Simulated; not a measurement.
# KAg3Se2: one candidate structure

Where does KAg3Se2 go from the start given, ScCo3B2 type (P6/mmm, No. 191)?

Program: an electronic-structure code. Level of theory: DFT PBE, scalar-relativistic, plane waves, PAW. These are calculated values, not measurements.

2 further runs of the same task are left out: 2 set aside as unsound or not needed.

## 1. Starting point

Symmetry: P6/mmm, No. 191, hexagonal system. Conventional cell: a = 6.469 Å, b = 6.469 Å, c = 3.939 Å, α = 90.00°, β = 90.00°, γ = 120.00°. K (site symmetry 6/mmm) has 6 Se at 3.73 Å and 12 Ag at 3.79 Å and 2 K at 3.94 Å as nearest neighbours. Around Ag (site symmetry mmm) lie 4 Se at 2.71 Å. Around Se (site symmetry -6m2) lie 6 Ag at 2.71 Å and 3 K at 3.73 Å.

Structure file:

```cif
data_structure
_symmetry_space_group_name_H-M 'P 1'
_symmetry_Int_Tables_number 1
_cell_length_a 6.4686
_cell_length_b 6.4686
_cell_length_c 3.9388
_cell_angle_alpha 90.000
_cell_angle_beta 90.000
_cell_angle_gamma 120.000
_cell_volume 142.73
loop_
_atom_site_label
_atom_site_type_symbol
_atom_site_fract_x
_atom_site_fract_y
_atom_site_fract_z
_atom_site_occupancy
K1 K 0.00000 0.00000 0.00000 1
Ag1 Ag 0.50000 0.00000 0.50000 1
Ag2 Ag 0.50000 0.50000 0.50000 1
Ag3 Ag 0.00000 0.50000 0.50000 1
Se1 Se 0.33333 0.66667 0.00000 1
Se2 Se 0.66667 0.33333 0.00000 1
```

## 2. Quick check of gap, pressure and forces

The input, input.yaml:

```yaml
crystal:
  lattice:
    - [6.4685588053, 0.0, 0.0]
    - [-3.2342794026, 5.6019362512, 0.0]
    - [0.0, 0.0, 3.9388211274]
  atoms:
    - { symbol: K, position: [0.0, 0.0, 0.0] }
    - { symbol: Ag, position: [0.5, 0.0, 0.5] }
    - { symbol: Ag, position: [0.5, 0.5, 0.5] }
    - { symbol: Ag, position: [0.0, 0.5, 0.5] }
    - { symbol: Se, position: [0.3333333333, 0.6666666667, 0.0] }
    - { symbol: Se, position: [0.6666666667, 0.3333333333, 0.0] }
basis:
  ecutwfc: 420
kpoints:
  mp_grid: { grid: [3, 3, 4] }
hamiltonian:
  xc: pbe
scf:
  occupations: { method: gaussian, width: 0.1 }
  lower_state_search: "off"
output:
  forces: true
  stress: true
  eigenvalues: true
```

Launch:

```bash
dft run input.yaml --threads 1 --pin off --max-ram 2560MiB --backend cpu --events-out ev --progress --plain --runs-dir out
```

The program printed, shortened:

```text
[...]
SCF converged after 7 iterations
Free energy (F): -35248.697561 eV
[...]
E sigma→0 (E₀):  -35248.687088 eV
Entropy (-TS):   -0.020947 eV (-3.491 meV/atom)
Fermi energy:    10.730065 eV
[...]
--- Forces (eV/Å), atoms counted from 1 ---
  atom   1  K     -0.00000000     0.00000000     0.00000000
  atom   2  Ag    -0.00000000    -0.00000000     0.00000000
  atom   3  Ag     0.00000000    -0.00000000     0.00000000
  atom   4  Ag    -0.00000000     0.00000000     0.00000000
  atom   5  Se     0.00000000    -0.00000000     0.00000000
  atom   6  Se    -0.00000000     0.00000000     0.00000000
[...]
--- Stress (GPa, compression-positive) ---
        2.099209      -0.000000       0.000000
       -0.000000       2.099209      -0.000000
        0.000000      -0.000000       5.187080
  P = ⅓ Tr σ = 3.1285 GPa (31.285 kbar)
--- Band table (eV; the first three rows and the last of 9) ---
[...]
```

Wall time 4.7 s (1 thread of Arm Neoverse V2, shared host); peak memory 0.41 GiB.

From the probe: pressure 3.1 GPa, largest force 0.00 eV/Å, gap on this mesh none (metal). By this gap the next run takes a mesh of 6×6×10.

## 3. Relaxing cell and atoms

Changes to input.yaml since step 2:

```diff
@@ -15,3 +15,3 @@
 kpoints:
-  mp_grid: { grid: [3, 3, 4] }
+  mp_grid: { grid: [6, 6, 10] }
 hamiltonian:
@@ -20,3 +20,2 @@
   occupations: { method: gaussian, width: 0.1 }
-  lower_state_search: "off"
 output:
@@ -25 +24,6 @@
   eigenvalues: true
+relax:
+  adjacent_minimum: "off"
+  f_tol: 0.01
+  max_steps: 80
+  cell: { stress_tol: 0.05 }
```

Launch:

```bash
dft run input.yaml --threads 1 --pin off --max-ram 2560MiB --backend cpu --events-out ev --progress --plain --runs-dir out
```

The program printed:

```text
Warning: RAYON_NUM_THREADS=1 ignored (pool sized by the plan → 1); use --threads N
Engine: dft, aarch64-unknown-linux-gnu
Pseudopotentials: kind: paw
Pseudopotential: K, paw, valence charge 9, recommended cutoff 420 eV (normal), K.paw
Pseudopotential: Ag, paw, valence charge 19, recommended cutoff 420 eV (normal), Ag.paw
Pseudopotential: Se, paw, valence charge 16, recommended cutoff 420 eV (normal), Se.paw
Functional definition: PBE
  parameter kappa = 0.804
  parameter beta = 0.06672455060314922
  exchange = pbe_x(kappa = kappa, mu = beta*pi^2/3)
  correlation = pbe_c(beta = beta)
Crystal: 6 atoms, lattice volume = 142.729 Å³
Basis set: ecut = 420 eV, 2821 PW (Γ), exchange–correlation on 90×90×54 points (8 copies of the dense FFT grid, shifted against one another)
Bands: 59, of which v1, the nominal top of the filled ones, is band 49 counted from 1 (48 counted from 0)
Symmetry: 24 space group operations
Space group: P6/mmm (ITA 191), of the structure as read, at distance tolerance 5.2e-5 Å
k-points: 42 of 360
Non-local potential: K, projectors of the file, l = 0: 3, l = 1: 2, l = 2: 2
Non-local potential: Ag, projectors of the file, l = 0: 3, l = 1: 2, l = 2: 2, l = 3: 1
Non-local potential: Se, projectors of the file, l = 0: 2, l = 1: 2, l = 2: 3, l = 3: 1
PAW form: soft (Blöchl's): semilocal exchange-correlation on the pseudo side does not see the compensation charge
PAW one-centre angular grid: K, 110 points (default); XC on 64 Gauss nodes
PAW one-centre angular grid: Ag, 590 points (default); XC on 64 Gauss nodes
PAW one-centre angular grid: Se, 590 points (default); XC on 64 Gauss nodes
Initial density: superposition of atomic densities (neutral atoms: chi_scale 0, normalization atom), corrected by the library's trained network
Initial wavefunctions: pseudopotential atomic-orbital guess
Functional: x = pbe(κ = 0.804, μ = 0.2195149727645171), c = pbe(β = 0.06672455060314922)
SCF iter   1: F=—  HF=-35248.755307 eV  |F-HF|=—  |Δ(HF+E_count)|=         —  Δρ=1.75e-3  dr2=4.50e-3  ethr=1.77e-3  ⟨swp⟩=6.5  Hψ=8552  notcnv=0  defer=30
preconditioner: auto → LDOS  [metal: Δε(μ)=0.002 eV  Ē_g=10.159 eV  σ=0.100 eV  W_gap=0.01  n_scr=44 (ndim 8)  ℏωp=22.4 eV  f_vac=0.098  D(μ)=2.02/eV (n_scr^D=8)  β→1.0]
SCF iter   2: F=—  HF=-35248.757472 eV  |F-HF|=—  |Δ(HF+E_count)|=   2.17e-3  Δρ=5.00e-4  dr2=2.74e-4  ethr=4.60e-6  ⟨swp⟩=2.0  Hψ=3949  notcnv=0  defer=36
SCF iter   3: F=—  HF=-35248.757503 eV  |F-HF|=—  |Δ(HF+E_count)|=   3.11e-5  Δρ=4.48e-4  dr2=2.36e-4  ethr=2.79e-7  ⟨swp⟩=2.0  Hψ=4361  notcnv=0  defer=36
SCF iter   4: F=—  HF=-35248.757430 eV  |F-HF|=—  |Δ(HF+E_count)|=   7.35e-5  Δρ=5.32e-5  dr2=3.03e-6  ethr=2.41e-7  ⟨swp⟩=2.0  Hψ=4226  notcnv=0  defer=36
SCF iter   5: F=—  HF=-35248.757407 eV  |F-HF|=—  |Δ(HF+E_count)|=   2.27e-5  Δρ=1.14e-5  dr2=1.93e-7  ethr=3.09e-9  ⟨swp⟩=2.0  Hψ=4238  notcnv=0  defer=36
SCF iter   6: F=-35248.757407 eV  HF=-35248.757407 eV  |F-HF|=2.46e-9  |Δ(HF+E_count)|=   1.02e-7  Δρ=2.59e-6  dr2=1.17e-8  ethr=1.02e-10  ⟨swp⟩=9.4  Hψ=10949  notcnv=0
SCF 1 converged in 6 iterations: F = -35248.757407 eV  dr2 = 1.17e-8
relax step   1: F+E_penalty+E_count = -35248.75740697 eV  Δ(F+E_penalty+E_count) = +0.000e0 eV  max|allowed force component| = 5.397e-17 eV/Å  Δτ_max = 0.0000 Å  P = +3.216 GPa  Ω = 142.729 Å³  (6 SCF iters, dr2 threshold 1.00e-7 eV, accepted)
Crystal: 6 atoms, lattice volume = 151.324 Å³
Basis set: ecut = 420 eV, 2941 PW (Γ), exchange–correlation on 90×90×54 points (8 copies of the dense FFT grid, shifted against one another)
Initial density: handed on by an earlier stage of this run
Initial wavefunctions: those handed on with the density
iter 1 solved again at ethr=3.89e-5 eV; its pass at ethr=3.10e-3 eV (dr2=3.81e-2 eV) is discarded
SCF iter   1: F=—  HF=-35248.891386 eV  |F-HF|=—  |Δ(HF+E_count)|=         —  Δρ=3.77e-3  dr2=3.92e-2  ethr=3.89e-5  ⟨swp⟩=2.0  Hψ=12639  notcnv=0
preconditioner: auto → LDOS  [metal: Δε(μ)=0.005 eV  Ē_g=9.956 eV  σ=0.100 eV  W_gap=0.03  n_scr=44 (ndim 8)  ℏωp=21.8 eV  f_vac=0.114  D(μ)=2.85/eV (n_scr^D=8)  β→1.0]
SCF iter   2: F=—  HF=-35248.884392 eV  |F-HF|=—  |Δ(HF+E_count)|=   6.99e-3  Δρ=3.54e-3  dr2=1.45e-2  ethr=3.89e-5  ⟨swp⟩=2.1  Hψ=4844  notcnv=0
SCF iter   3: F=—  HF=-35248.881076 eV  |F-HF|=—  |Δ(HF+E_count)|=   3.32e-3  Δρ=9.41e-4  dr2=1.58e-3  ethr=1.48e-5  ⟨swp⟩=2.0  Hψ=4474  notcnv=0
SCF iter   4: F=—  HF=-35248.880694 eV  |F-HF|=—  |Δ(HF+E_count)|=   3.82e-4  Δρ=1.76e-4  dr2=8.76e-5  ethr=1.61e-6  ⟨swp⟩=2.0  Hψ=3174  notcnv=0
SCF iter   5: F=—  HF=-35248.880776 eV  |F-HF|=—  |Δ(HF+E_count)|=   8.20e-5  Δρ=3.90e-5  dr2=6.79e-6  ethr=8.94e-8  ⟨swp⟩=2.0  Hψ=4004  notcnv=0
SCF iter   6: F=-35248.880774 eV  HF=-35248.880774 eV  |F-HF|=8.18e-7  |Δ(HF+E_count)|=   2.20e-6  Δρ=1.42e-5  dr2=4.03e-7  ethr=6.12e-10  ⟨swp⟩=6.0  Hψ=12404  notcnv=0
SCF 2 converged in 6 iterations: F = -35248.880774 eV  dr2 = 4.03e-7
relax step   2: F+E_penalty+E_count = -35248.88077441 eV  Δ(F+E_penalty+E_count) = -1.234e-1 eV  max|allowed force component| = 8.052e-17 eV/Å  Δτ_max = 0.0000 Å  P = -0.201 GPa  Ω = 151.324 Å³  energy of the carried Pulay correction = -1.752e-3 eV  (6 SCF iters, dr2 threshold 6.00e-7 eV, accepted)
Crystal: 6 atoms, lattice volume = 150.537 Å³
Basis set: ecut = 420 eV, 2929 PW (Γ), exchange–correlation on 90×90×54 points (8 copies of the dense FFT grid, shifted against one another)
iter 1 solved again at ethr=8.40e-7 eV; its pass at ethr=3.10e-3 eV (dr2=8.23e-4 eV) is discarded
SCF iter   1: F=—  HF=-35248.883375 eV  |F-HF|=—  |Δ(HF+E_count)|=         —  Δρ=5.01e-4  dr2=7.86e-4  ethr=8.40e-7  ⟨swp⟩=2.1  Hψ=12406  notcnv=0
preconditioner: auto → LDOS  [metal: Δε(μ)=0.043 eV  Ē_g=9.925 eV  σ=0.100 eV  W_gap=0.23  n_scr=44 (ndim 8)  ℏωp=21.8 eV  f_vac=0.112  D(μ)=3.12/eV (n_scr^D=20)  β→1.0]
SCF iter   2: F=—  HF=-35248.883203 eV  |F-HF|=—  |Δ(HF+E_count)|=   1.72e-4  Δρ=4.11e-4  dr2=1.90e-4  ethr=8.02e-7  ⟨swp⟩=2.0  Hψ=3497  notcnv=0
SCF iter   3: F=—  HF=-35248.883246 eV  |F-HF|=—  |Δ(HF+E_count)|=   4.29e-5  Δρ=1.44e-4  dr2=3.37e-5  ethr=1.94e-7  ⟨swp⟩=2.0  Hψ=4485  notcnv=0
SCF iter   4: F=—  HF=-35248.883237 eV  |F-HF|=—  |Δ(HF+E_count)|=   8.68e-6  Δρ=3.21e-5  dr2=2.49e-6  ethr=3.44e-8  ⟨swp⟩=2.5  Hψ=4017  notcnv=0
SCF iter   5: F=-35248.883237 eV  HF=-35248.883237 eV  |F-HF|=7.22e-8  |Δ(HF+E_count)|=   3.78e-7  Δρ=5.16e-6  dr2=1.29e-7  ethr=2.96e-10  ⟨swp⟩=4.3  Hψ=10740  notcnv=0
SCF 3 converged in 5 iterations: F = -35248.883237 eV  dr2 = 1.29e-7
relax step   3: F+E_penalty+E_count = -35248.88323651 eV  Δ(F+E_penalty+E_count) = -2.462e-3 eV  max|allowed force component| = 1.002e-16 eV/Å  Δτ_max = 0.0000 Å  P = -0.104 GPa  Ω = 150.537 Å³  energy of the carried Pulay correction = -1.613e-3 eV  (5 SCF iters, dr2 threshold 2.90e-7 eV, accepted)
Crystal: 6 atoms, lattice volume = 149.658 Å³
iter 1 solved again at ethr=1.11e-6 eV; its pass at ethr=3.10e-3 eV (dr2=1.08e-3 eV) is discarded
SCF iter   1: F=—  HF=-35248.884480 eV  |F-HF|=—  |Δ(HF+E_count)|=         —  Δρ=5.73e-4  dr2=1.03e-3  ethr=1.11e-6  ⟨swp⟩=2.0  Hψ=12378  notcnv=0
preconditioner: auto → LDOS  [metal: Δε(μ)=0.001 eV  Ē_g=9.950 eV  σ=0.100 eV  W_gap=0.01  n_scr=44 (ndim 8)  ℏωp=21.9 eV  f_vac=0.106  D(μ)=3.13/eV (n_scr^D=20)  β→1.0]
SCF iter   2: F=—  HF=-35248.884256 eV  |F-HF|=—  |Δ(HF+E_count)|=   2.25e-4  Δρ=4.69e-4  dr2=2.47e-4  ethr=1.05e-6  ⟨swp⟩=2.0  Hψ=3484  notcnv=0
SCF iter   3: F=—  HF=-35248.884212 eV  |F-HF|=—  |Δ(HF+E_count)|=   4.36e-5  Δρ=1.65e-4  dr2=4.50e-5  ethr=2.52e-7  ⟨swp⟩=2.0  Hψ=4469  notcnv=0
SCF iter   4: F=—  HF=-35248.884274 eV  |F-HF|=—  |Δ(HF+E_count)|=   6.17e-5  Δρ=3.71e-5  dr2=3.53e-6  ethr=4.59e-8  ⟨swp⟩=2.8  Hψ=4552  notcnv=0
SCF iter   5: F=—  HF=-35248.884273 eV  |F-HF|=—  |Δ(HF+E_count)|=   4.20e-7  Δρ=6.37e-6  dr2=1.81e-7  ethr=3.60e-9  ⟨swp⟩=2.0  Hψ=3572  notcnv=0
SCF iter   6: F=-35248.884273 eV  HF=-35248.884273 eV  |F-HF|=1.40e-9  |Δ(HF+E_count)|=   1.96e-8  Δρ=2.20e-6  dr2=1.01e-8  ethr=8.19e-11  ⟨swp⟩=5.9  Hψ=10014  notcnv=0
SCF 4 converged in 6 iterations: F = -35248.884273 eV  dr2 = 1.01e-8
relax step   4: F+E_penalty+E_count = -35248.88427320 eV  Δ(F+E_penalty+E_count) = -1.037e-3 eV  max|allowed force component| = 3.547e-17 eV/Å  Δτ_max = 0.0000 Å  P = +0.009 GPa  Ω = 149.658 Å³  energy of the carried Pulay correction = -1.456e-3 eV  (6 SCF iters, dr2 threshold 8.03e-8 eV, accepted)
Basis set: ecut = 420 eV, 2929 PW (Γ), exchange–correlation on 90×90×60 points (8 copies of the dense FFT grid, shifted against one another)
Initial wavefunctions: pseudopotential atomic-orbital guess (no wavefunctions were taken with the density)
iter 1 solved again at ethr=9.14e-8 eV; its pass at ethr=3.10e-3 eV (dr2=8.96e-5 eV) is discarded
SCF iter   1: F=—  HF=-35248.879378 eV  |F-HF|=—  |Δ(HF+E_count)|=         —  Δρ=5.71e-4  dr2=1.94e-5  ethr=9.14e-8  ⟨swp⟩=3.0  Hψ=14526  notcnv=0
preconditioner: auto → LDOS  [metal: Δε(μ)=0.046 eV  Ē_g=9.963 eV  σ=0.100 eV  W_gap=0.25  n_scr=44 (ndim 8)  ℏωp=21.9 eV  f_vac=0.106  D(μ)=3.14/eV (n_scr^D=20)  β→1.0]
SCF iter   2: F=—  HF=-35248.885310 eV  |F-HF|=—  |Δ(HF+E_count)|=   5.93e-3  Δρ=3.61e-5  dr2=4.51e-6  ethr=1.98e-8  ⟨swp⟩=2.1  Hψ=3601  notcnv=0
SCF iter   3: F=—  HF=-35248.885300 eV  |F-HF|=—  |Δ(HF+E_count)|=   1.00e-5  Δρ=1.58e-5  dr2=5.92e-7  ethr=4.60e-9  ⟨swp⟩=2.4  Hψ=3291  notcnv=0
SCF iter   4: F=—  HF=-35248.885301 eV  |F-HF|=—  |Δ(HF+E_count)|=   1.26e-6  Δρ=1.30e-5  dr2=2.95e-7  ethr=6.04e-10  ⟨swp⟩=2.0  Hψ=4411  notcnv=0
SCF iter   5: F=—  HF=-35248.885301 eV  |F-HF|=—  |Δ(HF+E_count)|=   3.12e-8  Δρ=2.79e-6  dr2=1.10e-8  ethr=3.01e-10  ⟨swp⟩=2.1  Hψ=3516  notcnv=0
SCF iter   6: F=—  HF=-35248.885301 eV  |F-HF|=—  |Δ(HF+E_count)|=   7.16e-9  Δρ=4.74e-7  dr2=7.38e-10  ethr=1.12e-11  ⟨swp⟩=2.4  Hψ=4240  notcnv=0
SCF iter   7: F=—  HF=-35248.885301 eV  |F-HF|=—  |Δ(HF+E_count)|=  3.20e-10  Δρ=1.70e-7  dr2=6.82e-11  ethr=1.00e-12  ⟨swp⟩=2.0  Hψ=4040  notcnv=0
SCF iter   8: F=-35248.885301 eV  HF=-35248.885301 eV  |F-HF|=0.00e0  |Δ(HF+E_count)|=  5.09e-11  Δρ=5.91e-8  dr2=5.91e-12  ethr=1.00e-12  ⟨swp⟩=4.2  Hψ=7799  notcnv=0
SCF 5 converged in 8 iterations: F = -35248.885301 eV  dr2 = 5.91e-12
relax step   5: F+E_penalty+E_count = -35248.88530084 eV  Δ(F+E_penalty+E_count) = -1.028e-3 eV  max|allowed force component| = 5.551e-17 eV/Å  Δτ_max = 0.0000 Å  P = -0.000 GPa  Ω = 149.658 Å³  stress off target by 9.21e-3 GPa  SCF on the basis re-selected at this cell (its energy is not comparable with the rows above)  (8 SCF iters)
basis re-selected at this cell: Δ(F+E_penalty+E_count) = -1.028e-3 eV, ΔP = -0.009 GPa vs the last step (what re-selecting the basis moved, of the pressure what is left beyond the Pulay correction that the steps carried, after the strain that the cell walked since its last selection, with what the two solves' SCF thresholds leave and, on support functions, any second-order correction that the steps lacked; it is no measure of the basis error at this ecutwfc). The dense FFT grid was sized anew with the basis: this SCF ran on 45×45×30 points, the steps before it on 45×45×27, so part of this shift can come from that change (see relax.cell in the input reference). This SCF's stress stands 9.21e-3 GPa from its target on what of the cell is left free (relax.cell.stress_tol is 5.00e-2 GPa) and its largest allowed force component is 5.55e-17 eV/Å (relax.f_tol is 1.00e-2 eV/Å): within both
SCF converged after 8 iterations
Free energy (F): -35248.885301 eV
Harris-Foulkes:  -35248.885301 eV  (|F-HF|=0.00e0)
Internal energy: -35248.869593 eV  (E = F + TS)
E sigma→0 (E₀):  -35248.877447 eV
Entropy (-TS):   -0.015708 eV (-2.618 meV/atom)
Fermi energy:    9.703046 eV
--- Per-component energies (eV) ---
  E_band       = -1913.800253
  E_kinetic    = 2071.733924
  E_local      = -15695.409980  (includes V_loc(G=0)·N_el)
  E_nonlocal   = -933.206558
  E_hartree    = 7268.995702
  E_xc         = -895.367763
  E_vxc        = -1062.010053  (∫ρ·V_xc dr)
  E_paw        = -16315.010927  (= ΣΔE_a)
  E_vpaw       = -832.898953  (= ΣTr[D̂ρ^β])
  E_aug_tail   = -0.000218  (compensation charges beyond the density's cutoff)
  E_ewald      = -10750.603773
  E_smearing   = -0.015708  (= −TS)
  E_closure    = -0.000000  (closes the sum)
  Σ components = -35248.885301   (vs F -35248.885301, Δ=0.00e0)
--- Forces (eV/Å), atoms counted from 1 ---
  atom   1  K      0.00000000     0.00000000     0.00000000
  atom   2  Ag     0.00000000    -0.00000000     0.00000000
  atom   3  Ag     0.00000000    -0.00000000     0.00000000
  atom   4  Ag     0.00000000     0.00000000     0.00000000
  atom   5  Se     0.00000000    -0.00000000    -0.00000000
  atom   6  Se    -0.00000000     0.00000000     0.00000000
  max |Σ_I F_I| component: 2.78e-17 eV/Å
--- Stress (GPa, compression-positive) ---
        0.004211       0.000000      -0.000000
        0.000000       0.004211      -0.000000
       -0.000000      -0.000000      -0.009208
  P = ⅓ Tr σ = -0.0003 GPa (-0.003 kbar)
--- Band table (eV; the first three rows and the last of 42) ---
  k-point 0: bands = ["-82.1217", "-82.1201", "-82.1201", "-45.6681", "-45.6681", "-45.6572", "-45.6162", "-45.5917", "-45.5891", "-45.5891", "-45.5889", "-45.5889", "-38.0343", "-38.0339", "-38.0053", "-38.0053", "-38.0052", "-38.0052", "-37.9165", "-37.9165", "-37.9161", "-37.9161", "-21.3796", "-4.9046", "-4.8391", "-4.8391", "-3.7409", "-2.8626", "3.7179", "4.0894", "4.0894", "4.5379", "4.9382", "4.9382", "5.1171", "5.2737", "5.2737", "5.7227", "5.7227", "5.7565", "5.7645", "5.7645", "6.2540", "6.8715", "7.4324", "7.4324", "7.5007", "7.5007", "8.6291", "10.7144", "12.6224", "12.8676", "12.8676", "13.6390", "14.9072", "15.1172", "15.1172", "15.9815", "15.9815"]
  k-point 1: bands = ["-82.1217", "-82.1201", "-82.1201", "-45.6681", "-45.6681", "-45.6572", "-45.6162", "-45.5917", "-45.5891", "-45.5891", "-45.5890", "-45.5890", "-38.0343", "-38.0339", "-38.0053", "-38.0053", "-38.0052", "-38.0052", "-37.9165", "-37.9165", "-37.9161", "-37.9161", "-21.3790", "-4.9167", "-4.8378", "-4.8378", "-3.7006", "-2.8707", "3.8081", "4.1683", "4.1683", "4.4330", "4.9485", "4.9485", "5.1253", "5.1825", "5.1825", "5.7004", "5.7004", "5.7499", "5.7668", "5.7668", "6.2542", "6.4345", "7.4535", "7.4535", "7.6226", "7.6226", "9.2434", "9.9879", "12.7615", "12.7615", "13.4513", "13.8449", "14.1560", "14.1560", "14.8220", "16.3082", "16.3082"]
  k-point 2: bands = ["-82.1217", "-82.1201", "-82.1201", "-45.6681", "-45.6681", "-45.6572", "-45.6162", "-45.5919", "-45.5891", "-45.5891", "-45.5891", "-45.5891", "-38.0342", "-38.0339", "-38.0053", "-38.0053", "-38.0053", "-38.0053", "-37.9164", "-37.9164", "-37.9161", "-37.9161", "-21.3773", "-4.9481", "-4.8344", "-4.8344", "-3.5903", "-2.8917", "4.0673", "4.0747", "4.3912", "4.3912", "4.9785", "4.9785", "4.9849", "4.9849", "5.1453", "5.6589", "5.6589", "5.7328", "5.7734", "5.7734", "5.9409", "6.2548", "7.3015", "7.3015", "8.0961", "8.0961", "8.8443", "10.2930", "12.4455", "12.4455", "12.9867", "12.9867", "14.3495", "14.6842", "14.8840", "16.4068", "16.4068"]
  k-point 41: bands = ["-82.1209", "-82.1209", "-82.1201", "-45.6673", "-45.6625", "-45.6625", "-45.6027", "-45.6027", "-45.5909", "-45.5909", "-45.5898", "-45.5895", "-38.0340", "-38.0340", "-38.0054", "-38.0053", "-38.0053", "-38.0051", "-37.9165", "-37.9163", "-37.9163", "-37.9160", "-21.3728", "-5.0262", "-4.8388", "-4.8388", "-3.0832", "-3.0832", "3.8394", "3.8394", "4.7246", "4.9088", "4.9088", "4.9801", "5.0510", "5.3275", "5.3275", "5.5859", "5.6585", "5.6585", "5.6802", "5.6802", "5.9019", "6.0104", "6.0104", "6.7013", "8.2623", "8.2623", "9.1134", "9.8026", "11.6900", "11.6900", "14.1665", "14.3115", "14.6926", "14.6926", "15.8942", "15.8942", "16.5907"]
--- Relaxed structure (4 steps of the walk, 4 accepted, 1 SCFs on fresh bases) ---
  F+E_penalty+E_count = -35248.88530084 eV   max|allowed force component| = 5.551e-17 eV/Å   (the final SCF, on the basis selected at the relaxed cell)
  cell:  # Å, volume = 149.6577 Å³
    - [6.444248195779052, -2.8759063346906134e-11, 5.959603607477619e-35]
    - [-3.22212409786462, 5.580882645851073, -2.9798018037157765e-35]
    - [3.6289092063229827e-35, 0.0, 4.161250406447617]
  atoms:
    - { symbol: K, position: [3.260976230501645e-34, 1.2185103547921889e-34, 0.0] }
    - { symbol: Ag, position: [0.4999999999999999, -1.4509274437392505e-47, 0.49999999999999994] }
    - { symbol: Ag, position: [0.5, 0.4999999999999999, 0.49999999999999994] }
    - { symbol: Ag, position: [-2.8156187472025432e-36, 0.4999999999999999, 0.49999999999999994] }
    - { symbol: Se, position: [0.3333333333333333, 0.6666666666666666, -9.183463790948478e-55] }
    - { symbol: Se, position: [0.6666666666666667, 0.3333333333333332, 1.3363823550460978e-51] }
```

It took 1.8 min on 1 thread of Arm Neoverse V2, shared host; peak memory 0.57 GiB.

Step by step:

```csv
step,E - E(step 1) (eV/cell),largest force component (eV/Å),pressure (GPa),volume (Å³)
1,0.0000,0.0000,3.22,142.73
2,-0.1234,0.0000,-0.20,151.32
3,-0.1258,0.0000,-0.10,150.54
4,-0.1269,0.0000,0.01,149.66
5,-0.1279,0.0000,0.00,149.66
```

Step 1 is the start. Step 5 repeats the geometry before it on a plane-wave basis chosen anew for that cell, so its energy need not be comparable with the rows above.

|  | before | after | change |
| --- | --- | --- | --- |
| a (Å) | 6.469 | 6.444 | -0.4 % |
| b (Å) | 6.469 | 6.444 | -0.4 % |
| c (Å) | 3.939 | 4.161 | +5.6 % |
| volume (Å³/atom) | 23.79 | 24.94 | +4.9 % |
| shortest distance (Å) | 2.714 | 2.791 | +2.8 % |
| space group (0.01 Å) | P6/mmm | P6/mmm | same |

Forces and stress were held to the start's 24 operations: a distortion of lower symmetry was not tested.

[end of part 1 of 2]
